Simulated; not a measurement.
**AlGeH7Si2: single point in a Gaussian basis, by script**

The task is a single point in a Gaussian basis, for AlGeH7Si2. SMILES: [GeH3][SiH]1[AlH][SiH2]1.

Computed with an electronic-structure code through its Python package. Level of theory: B3LYP/cc-pVDZ.

## 1. Starting point

Bond lengths: Ge1–Si2 2.249 Å, Si2–Al3 2.358 Å, Si2–Si4 2.179 Å, Al3–Si4 2.334 Å, Ge1–H5 1.604 Å, Ge1–H6 1.542 Å, Ge1–H7 1.581 Å, Si2–H8 1.513 Å, Al3–H9 1.660 Å, Si4–H10 1.414 Å, Si4–H11 1.556 Å. Angles (14 of 21 angles, heavy atoms first): Ge1–Si2–Al3 111.3°, Ge1–Si2–Si4 114.6°, Al3–Si2–Si4 61.8°, Si2–Al3–Si4 55.3°, Si2–Si4–Al3 62.9°, Ge1–Si2–H8 120.4°, Al3–Si2–H8 118.0°, Si4–Si2–H8 117.0°, Si2–Ge1–H5 110.2°, Si2–Ge1–H6 112.4°, Si2–Ge1–H7 110.7°, Si2–Al3–H9 151.2°, Si4–Al3–H9 153.3°, Si2–Si4–H10 120.1°.

The script holds or builds the structure itself.

## 2. The script

energy_algeh7si2.py reads:

```python
"""Electronic structure of the AlGeH7Si2 molecule."""

from dataclasses import dataclass
import sys

import dft as az
import numpy as np
import pandas as pd


@dataclass(frozen=True)
class RunConfig:
    basis: str = "cc-pVDZ"
    functional: str = "b3lyp"


opts = RunConfig()

GEOMETRY = """
Ge   -1.19900    1.55330   -0.07460
Si    0.69480    0.39780   -0.44180
Al    1.23560   -0.96900    1.40200
Si    0.42070   -1.75490   -0.63910
H    -1.89210    1.93890   -1.46890
H    -2.22820    0.75120    0.74690
H    -0.89020    2.90410    0.68770
H     1.83180    1.01900   -1.22350
H     1.83160   -1.17150    2.93780
H     1.31900   -2.51500   -1.42280
H    -1.05860   -2.21080   -0.48310
"""

geometry = az.Crystal.molecule()
for line in GEOMETRY.strip().splitlines():
    symbol, *xyz = line.split()
    geometry = geometry.atom(symbol, [float(v) for v in xyz])

model = (
    geometry.calculation()
    .basis(gaussian=opts.basis)
    .functional(opts.functional)
    .forces()
)
try:
    report = model.run().report
except az.DftError as error:
    sys.exit(f"{type(error).__name__}: {error}")

print("reference energy %16.6f eV" % report["reference_energy_ev"])
print("total energy     %16.6f eV" % report["free_energy_ev"])
print("occupied (up, down):", report["n_occupied"], " virtual:", report["n_virtual"], " frozen:", report["n_frozen"])

state = report["mean_field"]["state"]
print(f"mean field: {state['energy']['hartree']:.7f} Ha, <S^2> = {abs(state['spin_squared']):.4f}, stability: {state.get('stability', {}).get('kind')}")

symbols = [site.symbol for site in geometry.cartesian_sites]
print("forces (eV/A)")
for symbol, f in zip(symbols, report["forces_ev_ang"]):
    print(f"  {symbol:2s} {f[0]:9.4f} {f[1]:9.4f} {f[2]:9.4f}")

charges = report["charge_distribution"]
table = pd.DataFrame({"atom": symbols, "mulliken": charges["mulliken_charges_e"], "lowdin": charges["lowdin_charges_e"]})
print(table.round(3).to_string())
print("dipole (e A):", np.round(charges["dipole_moment_e_ang"], 4) + 0.0)
```

## 3. What the engine is handed

The package turns the script's settings into the engine's input:

```yaml
crystal:
  periodic: [false, false, false]
  atoms:
    - { symbol: Ge, position_ang: [-1.199, 1.5533, -0.0746] }
    - { symbol: Si, position_ang: [0.6948, 0.3978, -0.4418] }
    - { symbol: Al, position_ang: [1.2356, -0.969, 1.402] }
    - { symbol: Si, position_ang: [0.4207, -1.7549, -0.6391] }
    - { symbol: H, position_ang: [-1.8921, 1.9389, -1.4689] }
    - { symbol: H, position_ang: [-2.2282, 0.7512, 0.7469] }
    - { symbol: H, position_ang: [-0.8902, 2.9041, 0.6877] }
    - { symbol: H, position_ang: [1.8318, 1.019, -1.2235] }
    - { symbol: H, position_ang: [1.8316, -1.1715, 2.9378] }
    - { symbol: H, position_ang: [1.319, -2.515, -1.4228] }
    - { symbol: H, position_ang: [-1.0586, -2.2108, -0.4831] }
basis:
  gaussian:
    orbitals: cc-pVDZ
hamiltonian:
  xc: b3lyp
output:
  forces: true
```

## 4. Running it

Launch:

```bash
> python energy_algeh7si2.py
```

Log:

```text
reference energy    -78984.054888 eV
total energy        -78984.054888 eV
occupied (up, down): [40, 40]  virtual: [76, 76]  frozen: 0
mean field: -2902.6104798 Ha, <S^2> = 0.0000, stability: minimum
forces (eV/A)
  Ge   -1.5702    1.8386   -0.5638
  Si    2.0202    2.0232   -0.1940
  Al    0.9192   -0.2206    1.9656
  Si   -2.3157   -2.2897    0.7153
  H     0.1692   -0.1238    0.6873
  H     0.0311   -0.0845    0.0578
  H    -0.1558   -0.4488   -0.2199
  H    -0.3439    0.0857    0.0000
  H    -0.3246    0.1312   -0.7642
  H     0.7793   -1.0062   -1.1707
  H     0.7914    0.0949   -0.5134
   atom  mulliken  lowdin
0    Ge     0.148   0.168
1    Si    -0.013  -0.002
2    Al     0.191  -0.016
3    Si     0.025   0.098
4     H    -0.056  -0.049
5     H    -0.054  -0.041
6     H    -0.050  -0.043
7     H    -0.033  -0.015
8     H    -0.076  -0.059
9     H    -0.043  -0.029
10    H    -0.040  -0.012
dipole (e A): [ 0.0937 -0.0702  0.0177]
```

Wall time 10 s (1 thread of Arm Neoverse V1, shared host); peak memory 0.41 GiB.

Lines on the test bed's own set-up are left out of the output.

## 5. What the engine kept of the run

The report of the run holds:

| item | value |
| --- | --- |
| SCF cycles in all | 16 |
| orbitals | 116 |
| total energy (eV) | -78984.05489 |

## 6. What came out

```
     quantity           value
 total energy  -78984.0549 eV
largest force      3.334 eV/Å
dipole moment          0.57 D
```

**Reading.** Forces reach 3.33 eV/Å, so the atoms aren't at rest. The geometry is a force-field or estimated start, not a minimum of this method, and the basis set is short of its limit. The Löwdin charges here are taken after orthogonalising the functions within each atom; they differ from plain Löwdin charges, and their signs can be unphysical. b3lyp holds the VWN-RPA fit, as in Gaussian; the form of ORCA and Turbomole is b3lyp5.
